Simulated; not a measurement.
# TlW2: a trial structure relaxed, part 2 of 2

Aim: relax TlW2 from this start, MoSi2 (C11b) type (I4/mmm, No. 139), and see where it ends.

DFT PBE, scalar-relativistic, plane waves, PAW. Earlier steps stand in the parts before.

### 4 Relaxing cell and atoms

input.yaml

```yaml
crystal:
  lattice:
    - [-1.67958616, 1.67958616, 4.8967859799]
    - [1.67958616, -1.67958616, 4.8967859799]
    - [1.67958616, 1.67958616, -4.8967859799]
  atoms:
    - { symbol: Tl, position: [0.0, 0.0, 0.0] }
    - { symbol: W, position: [0.6861473978, 0.6861473978, 0.0] }
    - { symbol: W, position: [0.3138526022, 0.3138526022, 0.0] }
basis:
  ecutwfc: 420
kpoints:
  mp_grid: { grid: [20, 20, 20] }
hamiltonian:
  xc: pbe
scf:
  occupations: { method: gaussian, width: 0.1 }
output:
  forces: true
  stress: true
  eigenvalues: true
relax:
  adjacent_minimum: "off"
  f_tol: 0.01
  max_steps: 80
  cell: { stress_tol: 0.05 }
```

Run with:

```
dft run input.yaml --threads 1 --pin off --max-ram 2560MiB --backend cpu --events-out ev --progress --plain --runs-dir out
```

The program printed:

```text
Warning: RAYON_NUM_THREADS=1 ignored (pool sized by the plan → 1); use --threads N
basis.fft_grid_basis auto: the FFT boxes are laid along the combinations [[1, 0, 1], [0, 1, 1], [0, 0, 1]] of the cell's own vectors, 3.359, 3.359 and 5.442 Å long. The dense box has 24×24×40 points. Along the cell's own vectors, as sized, it would have 40×40×40, 2.78 times as many. Of the 16 symmetry operations that the crystal satisfies within crystal.symmetry.tolerance (time reversal apart; of a slab, those that keep its plane) the dense box along the cell's own vectors carries 16, and the one as laid loses 12 of those. basis.fft_grid_basis: typed keeps the cell's own vectors: state it where this run's energies or levels are differenced outside the engine with another run's, or held beside a run that keeps those vectors.
Engine: dft, x86_64-unknown-linux-gnu
Pseudopotentials: kind: paw
Pseudopotential: Tl, paw, valence charge 13, recommended cutoff 420 eV (normal), Tl.paw
Pseudopotential: W, paw, valence charge 14, recommended cutoff 420 eV (normal), W.paw
Functional definition: PBE
  parameter kappa = 0.804
  parameter beta = 0.06672455060314922
  exchange = pbe_x(kappa = kappa, mu = beta*pi^2/3)
  correlation = pbe_c(beta = beta)
Crystal: 3 atoms, lattice volume = 55.256 Å³
Basis set: ecut = 420 eV, 1085 PW (Γ), FFT grids on a1+a3, a2+a3, a3, exchange–correlation on 48×48×80 points (8 copies of the dense FFT grid, shifted against one another)
Bands: 25, of which v1, the nominal top of the filled ones, is band 21 counted from 1 (20 counted from 0)
Symmetry: 16 space group operations
Space group: I4/mmm (ITA 139), of the structure as read, at distance tolerance 3.8e-5 Å
k-points: 641 of 8000
Non-local potential: Tl, projectors of the file, l = 0: 2, l = 1: 2, l = 2: 2, l = 3: 1
Non-local potential: W, projectors of the file, l = 0: 3, l = 1: 2, l = 2: 2, l = 3: 1
PAW form: soft (Blöchl's): semilocal exchange-correlation on the pseudo side does not see the compensation charge
PAW one-centre angular grid: Tl, 590 points (default); XC on 64 Gauss nodes
PAW one-centre angular grid: W, 590 points (default); XC on 64 Gauss nodes
Initial density: superposition of atomic densities (neutral atoms: chi_scale 0, normalization atom), corrected by the library's trained network
Initial wavefunctions: pseudopotential atomic-orbital guess
Functional: x = pbe(κ = 0.804, μ = 0.2195149727645171), c = pbe(β = 0.06672455060314922)
SCF iter   1: F=—  HF=-32211.367850 eV  |F-HF|=—  |Δ(HF+E_count)|=         —  Δρ=5.34e-3  dr2=1.24e-2  ethr=1.77e-3  ⟨swp⟩=5.1  Hψ=69217  notcnv=0
preconditioner: auto → Kerker (q_TF=auto, 2.596 Å⁻¹)  [metal: Δε(μ)=0.004 eV  Ē_g=8.662 eV  σ=0.100 eV  W_gap=0.02  n_scr=12 (ndim 8)  ℏωp=25.0 eV  f_vac=0.000  D(μ)=2.01/eV (n_scr^D=12)]
SCF iter   2: F=—  HF=-32211.366828 eV  |F-HF|=—  |Δ(HF+E_count)|=   1.02e-3  Δρ=3.20e-3  dr2=4.53e-3  ethr=3.03e-5  ⟨swp⟩=1.0  Hψ=21194  notcnv=0
SCF iter   3: F=—  HF=-32211.366304 eV  |F-HF|=—  |Δ(HF+E_count)|=   5.23e-4  Δρ=3.96e-4  dr2=8.18e-5  ethr=1.11e-5  ⟨swp⟩=2.0  Hψ=20182  notcnv=0
SCF iter   4: F=—  HF=-32211.366295 eV  |F-HF|=—  |Δ(HF+E_count)|=   9.79e-6  Δρ=9.13e-5  dr2=3.35e-6  ethr=2.00e-7  ⟨swp⟩=2.6  Hψ=26396  notcnv=0
SCF iter   5: F=—  HF=-32211.366294 eV  |F-HF|=—  |Δ(HF+E_count)|=   1.70e-7  Δρ=2.00e-5  dr2=1.63e-7  ethr=8.17e-9  ⟨swp⟩=1.5  Hψ=20241  notcnv=0
SCF iter   6: F=-32211.366294 eV  HF=-32211.366294 eV  |F-HF|=6.95e-10  |Δ(HF+E_count)|=   1.99e-8  Δρ=3.95e-6  dr2=6.21e-9  ethr=2.44e-10  ⟨swp⟩=5.3  Hψ=61679  notcnv=0
SCF 1 converged in 6 iterations: F = -32211.366294 eV  dr2 = 6.21e-9
relax step   1: F+E_penalty+E_count = -32211.36629448 eV  Δ(F+E_penalty+E_count) = +0.000e0 eV  max|allowed force component| = 7.398e-2 eV/Å  Δτ_max = 0.0000 Å  P = +0.032 GPa  Ω = 55.256 Å³  (6 SCF iters, dr2 threshold 1.00e-7 eV, accepted)
Crystal: 3 atoms, lattice volume = 55.121 Å³
Initial density: handed on by an earlier stage of this run
Initial wavefunctions: those handed on with the density
iter 1 solved again at ethr=1.28e-6 eV; its pass at ethr=3.10e-3 eV (dr2=5.25e-4 eV) is discarded
SCF iter   1: F=—  HF=-32211.365154 eV  |F-HF|=—  |Δ(HF+E_count)|=         —  Δρ=1.16e-3  dr2=4.72e-4  ethr=1.28e-6  ⟨swp⟩=2.1  Hψ=81953  notcnv=0
preconditioner: auto → Kerker (q_TF=auto, 2.597 Å⁻¹)  [metal: Δε(μ)=0.001 eV  Ē_g=8.699 eV  σ=0.100 eV  W_gap=0.01  n_scr=12 (ndim 8)  ℏωp=25.0 eV  f_vac=0.000  D(μ)=2.07/eV (n_scr^D=12)]
SCF iter   2: F=—  HF=-32211.365100 eV  |F-HF|=—  |Δ(HF+E_count)|=   5.34e-5  Δρ=6.46e-4  dr2=1.75e-4  ethr=1.15e-6  ⟨swp⟩=1.1  Hψ=16076  notcnv=0
SCF iter   3: F=—  HF=-32211.365075 eV  |F-HF|=—  |Δ(HF+E_count)|=   2.49e-5  Δρ=7.45e-5  dr2=8.34e-6  ethr=4.26e-7  ⟨swp⟩=2.1  Hψ=19083  notcnv=0
SCF iter   4: F=—  HF=-32211.365073 eV  |F-HF|=—  |Δ(HF+E_count)|=   2.55e-6  Δρ=2.68e-5  dr2=4.11e-7  ethr=2.03e-8  ⟨swp⟩=2.0  Hψ=19110  notcnv=0
iter 5 did not close the SCF: its close was put off for the readings that it lacked (scf_convergence_deferred on its scf_iter line)
SCF iter   5: F=-32211.365073 eV  HF=-32211.365073 eV  |F-HF|=5.87e-9  |Δ(HF+E_count)|=   8.02e-8  Δρ=5.64e-6  dr2=1.33e-8  ethr=1.00e-9  ⟨swp⟩=2.0  Hψ=21238  notcnv=0
SCF iter   6: F=-32211.365073 eV  HF=-32211.365073 eV  |F-HF|=3.57e-10  |Δ(HF+E_count)|=   2.85e-9  Δρ=1.51e-6  dr2=9.13e-10  ethr=3.24e-11  ⟨swp⟩=1.5  Hψ=48783  notcnv=0
SCF 2 converged in 6 iterations: F = -32211.365073 eV  dr2 = 9.13e-10
relax step   2: F+E_penalty+E_count = -32211.36507272 eV  Δ(F+E_penalty+E_count) = +1.222e-3 eV  max|allowed force component| = 1.806e-1 eV/Å  Δτ_max = 0.0108 Å  P = -0.044 GPa  Ω = 55.121 Å³  energy of the carried Pulay correction = +5.875e-5 eV  (6 SCF iters, dr2 threshold 3.00e-7 eV, rejected (line search))
Crystal: 3 atoms, lattice volume = 55.220 Å³
iter 1 solved again at ethr=6.32e-7 eV; its pass at ethr=3.10e-3 eV (dr2=2.59e-4 eV) is discarded
SCF iter   1: F=—  HF=-32211.366621 eV  |F-HF|=—  |Δ(HF+E_count)|=         —  Δρ=8.22e-4  dr2=2.38e-4  ethr=6.32e-7  ⟨swp⟩=2.0  Hψ=80873  notcnv=0
preconditioner: auto → Kerker (q_TF=auto, 2.596 Å⁻¹)  [metal: Δε(μ)=0.001 eV  Ē_g=8.691 eV  σ=0.100 eV  W_gap=0.01  n_scr=12 (ndim 8)  ℏωp=25.0 eV  f_vac=0.000  D(μ)=2.03/eV (n_scr^D=12)]
SCF iter   2: F=—  HF=-32211.366594 eV  |F-HF|=—  |Δ(HF+E_count)|=   2.70e-5  Δρ=4.58e-4  dr2=8.83e-5  ethr=5.80e-7  ⟨swp⟩=1.1  Hψ=16073  notcnv=0
SCF iter   3: F=—  HF=-32211.366584 eV  |F-HF|=—  |Δ(HF+E_count)|=   9.92e-6  Δρ=5.29e-5  dr2=4.21e-6  ethr=2.15e-7  ⟨swp⟩=2.2  Hψ=19116  notcnv=0
SCF iter   4: F=—  HF=-32211.366582 eV  |F-HF|=—  |Δ(HF+E_count)|=   1.99e-6  Δρ=1.88e-5  dr2=1.95e-7  ethr=1.03e-8  ⟨swp⟩=2.0  Hψ=19085  notcnv=0
SCF iter   5: F=—  HF=-32211.366582 eV  |F-HF|=—  |Δ(HF+E_count)|=   3.67e-8  Δρ=3.94e-6  dr2=6.63e-9  ethr=4.75e-10  ⟨swp⟩=2.0  Hψ=21436  notcnv=0
SCF iter   6: F=—  HF=-32211.366582 eV  |F-HF|=—  |Δ(HF+E_count)|=   1.38e-9  Δρ=1.04e-6  dr2=4.42e-10  ethr=1.62e-11  ⟨swp⟩=2.1  Hψ=26967  notcnv=0
SCF iter   7: F=-32211.366582 eV  HF=-32211.366582 eV  |F-HF|=1.82e-11  |Δ(HF+E_count)|=  4.00e-11  Δρ=2.40e-7  dr2=2.06e-11  ethr=1.00e-12  ⟨swp⟩=4.1  Hψ=80763  notcnv=0
SCF 3 converged in 7 iterations: F = -32211.366582 eV  dr2 = 2.06e-11
relax step   3: F+E_penalty+E_count = -32211.36658243 eV  Δ(F+E_penalty+E_count) = -2.880e-4 eV  max|allowed force component| = 2.132e-3 eV/Å  Δτ_max = 0.0031 Å  P = +0.005 GPa  Ω = 55.220 Å³  energy of the carried Pulay correction = +1.569e-5 eV  (7 SCF iters, accepted)
Initial wavefunctions: pseudopotential atomic-orbital guess (no wavefunctions were taken with the density)
iter 1 solved again at ethr=7.46e-9 eV; its pass at ethr=3.10e-3 eV (dr2=3.06e-6 eV) is discarded
SCF iter   1: F=—  HF=-32211.366560 eV  |F-HF|=—  |Δ(HF+E_count)|=         —  Δρ=5.90e-6  dr2=8.92e-10  ethr=7.46e-9  ⟨swp⟩=3.9  Hψ=117461  notcnv=0
preconditioner: auto → Kerker (q_TF=auto, 2.596 Å⁻¹)  [metal: Δε(μ)=0.001 eV  Ē_g=8.694 eV  σ=0.100 eV  W_gap=0.01  n_scr=12 (ndim 8)  ℏωp=25.0 eV  f_vac=0.000  D(μ)=2.04/eV (n_scr^D=12)]
SCF iter   2: F=—  HF=-32211.366566 eV  |F-HF|=—  |Δ(HF+E_count)|=   5.92e-6  Δρ=3.03e-6  dr2=2.47e-10  ethr=2.17e-12  ⟨swp⟩=2.9  Hψ=33396  notcnv=0
iter 3 did not close the SCF: its close was put off for the readings that it lacked (scf_convergence_deferred on its scf_iter line)
SCF iter   3: F=-32211.366566 eV  HF=-32211.366566 eV  |F-HF|=1.09e-11  |Δ(HF+E_count)|=   9.96e-9  Δρ=1.61e-7  dr2=5.63e-12  ethr=1.00e-12  ⟨swp⟩=2.6  Hψ=29248  notcnv=0
iter 4 did not close the SCF: its close was put off for the readings that it lacked (scf_convergence_deferred on its scf_iter line)
SCF iter   4: F=-32211.366566 eV  HF=-32211.366566 eV  |F-HF|=3.64e-12  |Δ(HF+E_count)|=    0.00e0  Δρ=4.99e-8  dr2=1.06e-12  ethr=1.00e-12  ⟨swp⟩=1.0  Hψ=16025  notcnv=0
iter 5 did not close the SCF: its close was put off for the readings that it lacked (scf_convergence_deferred on its scf_iter line)
SCF iter   5: F=-32211.366566 eV  HF=-32211.366566 eV  |F-HF|=7.28e-12  |Δ(HF+E_count)|=  3.64e-12  Δρ=1.20e-8  dr2=1.02e-13  ethr=1.00e-12  ⟨swp⟩=1.0  Hψ=16025  notcnv=0
iter 6 did not close the SCF: its close was put off for the readings that it lacked (scf_convergence_deferred on its scf_iter line)
SCF iter   6: F=-32211.366566 eV  HF=-32211.366566 eV  |F-HF|=7.28e-12  |Δ(HF+E_count)|=  7.28e-12  Δρ=2.66e-9  dr2=2.39e-15  ethr=1.00e-12  ⟨swp⟩=1.0  Hψ=16025  notcnv=0
SCF iter   7: F=-32211.366566 eV  HF=-32211.366566 eV  |F-HF|=0.00e0  |Δ(HF+E_count)|=  7.28e-12  Δρ=4.94e-10  dr2=9.61e-17  ethr=1.00e-12  ⟨swp⟩=2.3  Hψ=42911  notcnv=0
SCF 4 converged in 7 iterations: F = -32211.366566 eV  dr2 = 9.61e-17
relax step   4: F+E_penalty+E_count = -32211.36656601 eV  Δ(F+E_penalty+E_count) = +1.642e-5 eV  max|allowed force component| = 2.127e-3 eV/Å  Δτ_max = 0.0000 Å  P = +0.005 GPa  Ω = 55.220 Å³  stress off target by 2.73e-2 GPa  SCF on the basis re-selected at this cell (its energy is not comparable with the rows above)  (7 SCF iters)
basis re-selected at this cell: Δ(F+E_penalty+E_count) = +1.642e-5 eV, ΔP = -0.000 GPa vs the last step (what re-selecting the basis moved, of the pressure what is left beyond the Pulay correction that the steps carried, after the strain that the cell walked since its last selection, with what the two solves' SCF thresholds leave and, on support functions, any second-order correction that the steps lacked; it is no measure of the basis error at this ecutwfc). This SCF's stress stands 2.73e-2 GPa from its target on what of the cell is left free (relax.cell.stress_tol is 5.00e-2 GPa) and its largest allowed force component is 2.13e-3 eV/Å (relax.f_tol is 1.00e-2 eV/Å): within both
SCF converged after 7 iterations
Free energy (F): -32211.366566 eV
Harris-Foulkes:  -32211.366566 eV  (|F-HF|=0.00e0)
Internal energy: -32211.356379 eV  (E = F + TS)
E sigma→0 (E₀):  -32211.361473 eV
Entropy (-TS):   -0.010187 eV (-3.396 meV/atom)
Fermi energy:    18.805514 eV
--- Per-component energies (eV) ---
  E_band       = -153.954059
  E_kinetic    = 1237.519532
  E_local      = -2108.606439  (includes V_loc(G=0)·N_el)
  E_nonlocal   = 320.949108
  E_hartree    = 772.286073
  E_xc         = -762.030923
  E_vxc        = -617.113535  (∫ρ·V_xc dr)
  E_paw        = -27294.811847  (= ΣΔE_a)
  E_vpaw       = -531.274776  (= ΣTr[D̂ρ^β])
  E_aug_tail   = -0.000093  (compensation charges beyond the density's cutoff)
  E_ewald      = -4376.661790
  E_smearing   = -0.010187  (= −TS)
  E_closure    = 0.000000  (closes the sum)
  Σ components = -32211.366566   (vs F -32211.366566, Δ=0.00e0)
--- Forces (eV/Å), atoms counted from 1 ---
  atom   1  Tl    -0.00000000     0.00000000     0.00000000
  atom   2  W      0.00000000     0.00000000     0.00212667
  atom   3  W      0.00000000     0.00000000    -0.00212667
  max |Σ_I F_I| component: 3.16e-30 eV/Å
--- Stress (GPa, compression-positive) ---
       -0.006652       0.000000       0.000000
        0.000000      -0.006652       0.000000
        0.000000       0.000000       0.027316
  P = ⅓ Tr σ = 0.0047 GPa (0.047 kbar)
--- Band table (eV; the first three rows and the last of 641) ---
  k-point 0: bands = ["-55.1891", "-55.0396", "-19.6602", "-19.6602", "-19.5553", "-19.2620", "-18.9999", "-18.9999", "6.4618", "6.6736", "6.9933", "6.9933", "7.1258", "7.8735", "14.1940", "14.3079", "15.4023", "17.5989", "18.4317", "18.4317", "18.6091", "18.6091", "19.5753", "20.2642", "21.9234"]
  k-point 1: bands = ["-55.1871", "-55.0412", "-19.6658", "-19.6577", "-19.5614", "-19.2509", "-19.0122", "-18.9997", "6.4814", "6.6864", "6.9831", "6.9855", "7.1133", "7.9588", "14.2213", "14.3769", "15.3518", "17.3186", "18.1851", "18.5289", "18.6031", "18.8214", "19.8217", "20.3775", "21.8989"]
  k-point 2: bands = ["-55.1814", "-55.0460", "-19.6819", "-19.6486", "-19.5796", "-19.2202", "-19.0470", "-18.9992", "6.5396", "6.7219", "6.9531", "6.9633", "7.0738", "8.2132", "14.3133", "14.5791", "15.2088", "17.0252", "17.7169", "18.3182", "18.5895", "19.3527", "20.2795", "20.6161", "21.9398"]
  k-point 640: bands = ["-55.1886", "-55.0401", "-19.6614", "-19.6614", "-19.5302", "-19.2904", "-18.9984", "-18.9984", "6.4448", "6.5663", "6.9596", "6.9596", "7.1312", "9.2500", "11.0926", "14.4319", "16.2972", "17.5146", "18.0447", "18.0447", "19.4836", "20.0082", "20.1513", "20.1513", "22.6533"]
--- Relaxed structure (3 steps of the walk, 2 accepted, 1 SCFs on fresh bases) ---
  F+E_penalty+E_count = -32211.36656601 eV   max|allowed force component| = 2.127e-3 eV/Å   (the final SCF, on the basis selected at the relaxed cell)
  cell:  # Å, volume = 55.2196 Å³
    - [-1.6784367599963819, 1.6784367599963819, 4.900309192718522]
    - [1.6784367599963819, -1.6784367599963819, 4.900309192718522]
    - [1.6784367599963819, 1.6784367599963819, -4.900309192718522]
  atoms:
    - { symbol: Tl, position: [-1.4760731861481728e-20, -1.4760731861481728e-20, -1.8663237866837194e-38] }
    - { symbol: W, position: [0.6858312173611733, 0.6858312173611733, 1.5901865018951273e-36] }
    - { symbol: W, position: [0.3141687826388268, 0.3141687826388268, 7.334970426358744e-37] }
```

It took 3 min on 1 thread of Intel Xeon at 2.80GHz (Skylake/Cascade Lake), shared host; peak memory 0.98 GiB.

Step by step:

| step | E - E(step 1) (eV/cell) | largest force component (eV/Å) | pressure (GPa) | volume (Å³) |
| --- | --- | --- | --- | --- |
| 1 | 0.0000 | 0.0740 | 0.03 | 55.26 |
| 2 | 0.0012 | 0.1806 | -0.04 | 55.12 |
| 3 | -0.0003 | 0.0021 | 0.00 | 55.22 |
| 4 | -0.0003 | 0.0021 | 0.00 | 55.22 |

Step 1 is the start. Step 4 repeats the geometry before it on a plane-wave basis chosen anew for that cell, so its energy need not be comparable with the rows above. Step 2 was tried and not accepted.

Lengths and angles in the start's conventional setting:

|  | before | after | change |
| --- | --- | --- | --- |
| a (Å) | 3.359 | 3.357 | -0.1 % |
| b (Å) | 3.359 | 3.357 | -0.1 % |
| c (Å) | 9.794 | 9.801 | +0.1 % |
| volume (Å³/atom) | 18.42 | 18.41 | -0.1 % |
| shortest distance (Å) | 2.684 | 2.686 | +0.1 % |
| space group (0.01 Å) | I4/mmm | I4/mmm | same |

The run keeps the 16 symmetry operations of the start, so it could not have lowered the symmetry.

### 5 Changed: xc r2scan, occupations.method methfessel_paxton, ecutwfc left out

input.yaml

```yaml
crystal:
  lattice:
    - [-1.67843676, 1.67843676, 4.9003091927]
    - [1.67843676, -1.67843676, 4.9003091927]
    - [1.67843676, 1.67843676, -4.9003091927]
  atoms:
    - { symbol: Tl, position: [0.0, 0.0, 0.0] }
    - { symbol: W, position: [0.6858312174, 0.6858312174, 0.0] }
    - { symbol: W, position: [0.3141687826, 0.3141687826, 0.0] }
kpoints:
  mp_grid: { grid: [20, 20, 20] }
hamiltonian:
  xc: r2scan
scf:
  occupations: { method: methfessel_paxton, width: 0.1 }
output:
  forces: true
  eigenvalues: true
  stress: true
```

Run with:

```
dft run input.yaml --threads 1 --pin off --max-ram 2560MiB --backend cpu --events-out ev --progress --plain --runs-dir out
```

The program printed (excerpt; [...] marks lines left out):

```text
Warning: RAYON_NUM_THREADS=1 ignored (pool sized by the plan → 1); use --threads N
[...]
Pseudopotentials: kind: paw
Pseudopotential: Tl, paw, valence charge 13, recommended cutoff 500 eV (meta_gga), Tl.paw
Pseudopotential: W, paw, valence charge 14, recommended cutoff 500 eV (meta_gga), W.paw
Functional definition: r2SCAN
[...]
Crystal: 3 atoms, lattice volume = 55.220 Å³
Basis set: ecut = 500 eV, 1381 PW (Γ), FFT grids on a1+a3, a2+a3, a3, exchange–correlation on 100×100×160 points (64 copies of the dense FFT grid, shifted against one another)
Bands: 25, of which v1, the nominal top of the filled ones, is band 21 counted from 1 (20 counted from 0)
Symmetry: 16 space group operations
Space group: I4/mmm (ITA 139), of the structure as read, at distance tolerance 3.8e-5 Å
k-points: 641 of 8000
[...]
SCF converged after 7 iterations
Stability not checked: this state was not tested for a lower state beside it, because cold or Methfessel-Paxton smearing, or corrected tetrahedra, fill the levels in a way that the test cannot read (fill_not_monotonic; see scf.lower_state_search)
Free energy (F): -32250.714718 eV
[...]
E sigma→0 (E₀):  -32250.714745 eV
Entropy (-TS):   0.000107 eV (0.036 meV/atom)
Fermi energy:    18.723060 eV
[...]
--- Forces (eV/Å), atoms counted from 1 ---
  atom   1  Tl     0.00000000    -0.00000000    -0.00000000
  atom   2  W      0.00000000    -0.00000000     0.13673239
  atom   3  W      0.00000000    -0.00000000    -0.13673239
[...]
--- Stress (GPa, compression-positive) ---
       -3.846142       0.000000       0.000000
        0.000000      -3.846142       0.000000
        0.000000       0.000000      -4.454317
  P = ⅓ Tr σ = -4.0489 GPa (-40.489 kbar)
--- Band table (eV; the first three rows and the last of 641) ---
[... band rows left out ...]
[...]
```

Wall time 79 s (1 thread of Intel Xeon at 2.80GHz (Skylake/Cascade Lake), shared host); peak memory 1.1 GiB.

```
    run     ending   energy change  pressure (GPa)  gap (eV)  force (eV/Å)  cycles   time
 step 4  converged               -             0.0      0.00          0.00       -  3 min
variant  converged  not comparable            -4.0      0.00          0.14       7   79 s
```

After a change of functional the difference of the totals has no physical meaning; the pressure goes from 0.0 to -4.0 GPa and the largest force goes from 0.00 to 0.14 eV/Å. The smearing and cutoff changed too.

### 6 Results

What follows sums up all 2 parts. Changes of volume or cell count from the first structure of part 1.

Formation energies count from the elements, computed with the same settings in runs not shown here.

| quantity | value |
| --- | --- |
| cell (conventional) | a = 3.357 Å, b = 3.357 Å, c = 9.801 Å, α = 90.00°, β = 90.00°, γ = 90.00° |
| space group | I4/mmm (No. 139) |
| volume | 18.41 Å³/atom |
| gap on the mesh | none (metal) |
| formation energy from the elements | +0.813 eV/atom |

**Reading.** The space group stayed I4/mmm, and from the first guess the volume went from 19.65 to 18.41 Å³/atom. The formation energy of +0.81 eV/atom is positive, so the elements lie lower than this structure; another structure of the compound can lie lower. Spin-orbit coupling is left out for Tl, W.
